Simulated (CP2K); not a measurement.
**BaS (SMILES [S][Ba]): PM6**

Aim: the vertical ionisation energy of BaS at PM6, from 2 runs. 

The calculation is run with CP2K 2026.2.

6 further runs of the same task are left out: 2 that didn't finish, 4 set aside as unsound or not needed.

### 1 Starting point

BaS has 2 atoms, charge 0, and is taken as a singlet. As SMILES, `[S][Ba]`. The bond length is the measured one.

Bond lengths: S1–Ba2 2.507 Å.

### 2 The energy at PM6

Contents of calc.inp:

```
&GLOBAL
  PROJECT_NAME calc
  RUN_TYPE ENERGY
  PRINT_LEVEL MEDIUM
&END GLOBAL
&FORCE_EVAL
  METHOD QS
  &DFT
    CHARGE 0
    MULTIPLICITY 1
    &QS
      METHOD PM6
      EPS_DEFAULT 1.0E-10
      &SE
        &COULOMB
          CUTOFF [angstrom] 50
          RC_RANGE [angstrom] 0
        &END COULOMB
        &EXCHANGE
          CUTOFF [angstrom] 50
          RC_RANGE [angstrom] 0
        &END EXCHANGE
      &END SE
    &END QS
    &POISSON
      PERIODIC NONE
      POISSON_SOLVER ANALYTIC
    &END POISSON
    &SCF
      SCF_GUESS ATOMIC
      EPS_SCF 1.0E-06
      MAX_SCF 100
      ADDED_MOS 2
      &DIAGONALIZATION
        ALGORITHM STANDARD
      &END DIAGONALIZATION
      &MIXING
        METHOD DIRECT_P_MIXING
        ALPHA 0.4
      &END MIXING
    &END SCF
    &PRINT
      &MOMENTS
        PERIODIC F
        REFERENCE COM
        MAX_MOMENT 1
      &END MOMENTS
      &MO ON
        ENERGIES T
        OCCUPATION_NUMBERS T
        NDIGITS 6
        &EACH
          QS_SCF 0
        &END EACH
        ADD_LAST NUMERIC
      &END MO
      &HIRSHFELD OFF
      &END HIRSHFELD
    &END PRINT
  &END DFT
  &SUBSYS
    &CELL
      ABC [angstrom] 8 8 10.5
      PERIODIC NONE
    &END CELL
    &COORD
      S      0.000000     0.000000     0.000000
      Ba     0.000000     0.000000     2.507400
    &END COORD
    &TOPOLOGY
      &CENTER_COORDINATES
      &END CENTER_COORDINATES
    &END TOPOLOGY
  &END SUBSYS
&END FORCE_EVAL
```

Command:

```sh
$ OMP_NUM_THREADS=1 cp2k.psmp -i calc.inp > calc.out 2>&1
```

The program printed:

```text
CP2K| version string:                                       CP2K version 2026.2
[...]
 GLOBAL| Method name                                                        CP2K
[...]
 GLOBAL| Run type                                                         ENERGY
[...]
                             - Atoms:                                          2
[...]
                             - Spherical basis functions:                     13
[...]
 Number of electrons:                                                          8
[...]
     1 P_Mix/Diag. 0.40E+00    0.0     0.53672793        -6.1069438620 -6.11E+00
[...]
    24 DIIS/Diag.  0.33E-06    0.0     0.00000088        -7.0049246745 -2.23E-12
  *** SCF run converged in    24 steps ***
  Core-core repulsion energy [eV]:                             49.20290099025397
  Core Hamiltonian energy [eV]:                              -296.53541923630002
  Two-electron integral energy [eV]:                          113.43764808334751
  Electronic energy [eV]:                                    -239.81659519462627
  Total energy [eV]:                                         -190.61369420437228
  Atomic reference energy [eV]:                               191.47851707751906
  Heat of formation [kcal/mol]:                                19.94329081242511
[...]
 SE_DIPOLE| Moment [Debye]         -0.00000000      -0.00000000      -7.59243171
 SE_DIPOLE| Derivative [a.u.]       0.00000000       0.00000000       0.00000000
 ENERGY| Total FORCE_EVAL ( QS ) energy [hartree]             -7.004924674510661
[...]
```

Run time: 0.26 s. Hardware: 1 thread of Arm Neoverse V1, shared host.

### 3 The doublet cation at the same level

Contents of gas.inp:

```
&FORCE_EVAL
   METHOD QUICKSTEP
   &DFT
      CHARGE 1
      MULTIPLICITY 2
      UKS T
      &QS
         METHOD PM6
         EPS_DEFAULT 1.0E-10
         &SE
            &COULOMB
               CUTOFF [angstrom] 50
               RC_RANGE [angstrom] 0
            &END
            &EXCHANGE
               CUTOFF [angstrom] 50
               RC_RANGE [angstrom] 0
            &END
         &END
      &END
      &POISSON
         PERIODIC NONE
         POISSON_SOLVER ANALYTIC
      &END
      &SCF
         SCF_GUESS ATOMIC
         EPS_SCF 1.0E-06
         MAX_SCF 100
         ADDED_MOS 2
         &DIAGONALIZATION
            ALGORITHM STANDARD
         &END
         &MIXING
            METHOD DIRECT_P_MIXING
            ALPHA 0.4
         &END
      &END
      &PRINT
         &MOMENTS
            PERIODIC F
            REFERENCE COM
            MAX_MOMENT 1
         &END
         &MO ON
            ENERGIES T
            OCCUPATION_NUMBERS T
            NDIGITS 6
            &EACH
               QS_SCF 0
            &END
            ADD_LAST NUMERIC
         &END
         &HIRSHFELD OFF
         &END
      &END
   &END
   &SUBSYS
      &CELL
         ABC 8 8 10.5
         PERIODIC NONE
      &END
      &COORD
         S      0.000000     0.000000     0.000000
         Ba     0.000000     0.000000     2.507400
      &END
      &TOPOLOGY
         &CENTER_COORDINATES
         &END
      &END
   &END
&END
&GLOBAL
   PROJECT_NAME gas
   RUN_TYPE ENERGY
   PRINT_LEVEL MEDIUM
&END
```

Command:

```sh
$ OMP_NUM_THREADS=1 cp2k.psmp -i gas.inp > gas.out 2>&1
```

The program printed:

```text
CP2K| version string:                                       CP2K version 2026.2
[...]
 GLOBAL| Method name                                                        CP2K
[...]
 GLOBAL| Run type                                                         ENERGY
[...]
                             - Atoms:                                          2
[...]
                             - Spherical basis functions:                     13
[...]
 Number of electrons:                                                          4
[...]
     1 P_Mix/Diag. 0.40E+00    0.0     0.71153775        -5.8115259890 -5.81E+00
[...]
    27 DIIS/Diag.  0.45E-06    0.0     0.00000089        -6.7430314298 -3.19E-13
  *** SCF run converged in    27 steps ***
  Core-core repulsion energy [eV]:                             49.20290099025397
  Core Hamiltonian energy [eV]:                              -279.51224517377841
  Two-electron integral energy [eV]:                           93.64425518346583
  Electronic energy [eV]:                                    -232.69011758204547
  Total energy [eV]:                                         -183.48721659179151
  Atomic reference energy [eV]:                               191.47851707751906
  Heat of formation [kcal/mol]:                               184.28378169096797
[...]
 SE_DIPOLE| Moment [Debye]         -0.00000000       0.00000000      -6.60617657
 SE_DIPOLE| Derivative [a.u.]       0.00000000       0.00000000       0.00000000
 ENERGY| Total FORCE_EVAL ( QS ) energy [hartree]             -6.743031429751493
[...]
```

Wall time 0.28 s (1 thread of Arm Neoverse V1, shared host).

### 4 Outcome

At PM6:

| quantity | value |
| --- | --- |
| singlet BaS: total energy | -7.00492 Eh |
| singlet BaS: dipole moment | 7.59 D |
| singlet BaS: HOMO energy | -8.04 eV |
| singlet BaS: LUMO energy | -1.64 eV |
| singlet BaS: HOMO–LUMO gap | 6.39 eV |
| singlet BaS: heat of formation | 19.9 kcal/mol |
| doublet cation: total energy | -6.74303 Eh |
| doublet cation: HOMO energy (highest over α and β) | -12.00 eV |
| doublet cation: LUMO energy (lowest over α and β) | -6.65 eV |
| doublet cation: heat of formation | 184.3 kcal/mol |
| vertical ionisation energy (to the doublet cation) | 7.126 eV |

What this shows: The vertical ionisation energy comes to 7.13 eV (688 kJ/mol).
